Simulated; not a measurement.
**CsHS: a trial structure relaxed**

Where does CsHS go from the start given, ZrSiTe type (P4/nmm, No. 129)?

Computed with an electronic-structure code (DFT PBEsol, scalar-relativistic, plane waves, PAW, unless a step's input says otherwise).

**1. The starting structure**

The structure is tetragonal, space group P4/nmm (No. 129). Conventional cell: a = 3.928 Å, b = 3.928 Å, c = 10.101 Å, α = 90.00°, β = 90.00°, γ = 90.00°. Around Cs (site symmetry -4m2) lie 4 Cs at 2.78 Å and 4 H at 2.99 Å. Around H (site symmetry 4mm) lie 4 Cs at 2.99 Å. S (site symmetry 4mm) has 4 H at 3.10 Å as nearest neighbours.

As a file:

```cif
data_structure
_symmetry_space_group_name_H-M 'P4/nmm:1'
_symmetry_Int_Tables_number 129
_cell_length_a 3.9281
_cell_length_b 3.9281
_cell_length_c 10.1013
_cell_angle_alpha 90.000
_cell_angle_beta 90.000
_cell_angle_gamma 90.000
_cell_volume 155.86
loop_
_atom_site_label
_atom_site_type_symbol
_atom_site_symmetry_multiplicity
_atom_site_Wyckoff_symbol
_atom_site_fract_x
_atom_site_fract_y
_atom_site_fract_z
_atom_site_occupancy
Cs1 Cs 2 b 0.00000 0.00000 0.50000 1
H1 H 2 c 0.50000 0.00000 0.72380 1
S1 S 2 c 0.50000 0.00000 0.13990 1
```

This is candidate A: ZrSiTe type (P4/nmm, No. 129).

**2. A first look at the start (candidate A)**

input.yaml

```yaml
crystal:
  lattice:
    - [3.9281200703, 0.0, 0.0]
    - [0.0, 3.9281200703, 0.0]
    - [0.0, 0.0, 10.101305141]
  atoms:
    - { symbol: Cs, position: [0.0, 0.0, 0.5] }
    - { symbol: Cs, position: [0.5, 0.5, 0.5] }
    - { symbol: H, position: [0.5, 0.0, 0.7238] }
    - { symbol: H, position: [0.0, 0.5, 0.2762] }
    - { symbol: S, position: [0.5, 0.0, 0.1399] }
    - { symbol: S, position: [0.0, 0.5, 0.8601] }
basis:
  ecutwfc: 420
kpoints:
  mp_grid: { grid: [4, 4, 2] }
hamiltonian:
  xc: pbesol
scf:
  occupations: { method: gaussian, width: 0.1 }
  lower_state_search: "off"
output:
  forces: true
  stress: true
  eigenvalues: true
```

The run is started by

```bash
dft run input.yaml --threads 1 --pin off --max-ram 2560MiB --backend cpu --events-out ev --progress --plain --runs-dir out
```

Standard output (excerpt; [...] marks lines left out):

```text
[...]
SCF converged after 11 iterations
Free energy (F): -12961.224495 eV
[...]
E sigma→0 (E₀):  -12961.207111 eV
Entropy (-TS):   -0.034767 eV (-5.795 meV/atom)
Fermi energy:    3.495669 eV
[...]
--- Forces (eV/Å), atoms counted from 1 ---
  atom   1  Cs     0.00000000     0.00000000    -0.00000000
  atom   2  Cs     0.00000000     0.00000000     0.00000000
  atom   3  H     -0.00000000     0.00000000    -0.15547070
  atom   4  H     -0.00000000     0.00000000     0.15547070
  atom   5  S      0.00000000     0.00000000     0.93642808
  atom   6  S      0.00000000     0.00000000    -0.93642808
[...]
--- Stress (GPa, compression-positive) ---
       20.081891       0.000000       0.000000
        0.000000      20.081891       0.000000
        0.000000       0.000000     -11.413625
  P = ⅓ Tr σ = 9.5834 GPa (95.834 kbar)
--- Band table (eV; the first three rows and the last of 12) ---
  k-point 0: bands = ["-21.1454", "-16.9267", "-8.8510", "-8.8510", "-7.5509", "-7.4933", "-6.9605", "-3.7824", "-2.0779", "-2.0779", "1.1761", "1.4199", "2.5456", "3.2109", "3.4155", "3.4155", "3.7177", "3.7177", "4.7338", "5.7105", "7.1645", "7.1645"]
[...]
```

Wall time 4.9 s (1 thread of Arm Neoverse V1, shared host); peak memory 0.37 GiB.

Read-out: pressure 9.6 GPa, largest force 0.94 eV/Å, gap on this mesh none (metal). Stress or forces are large, so a loose relaxation on a coarse mesh comes first.

[end of part 1 of 4]
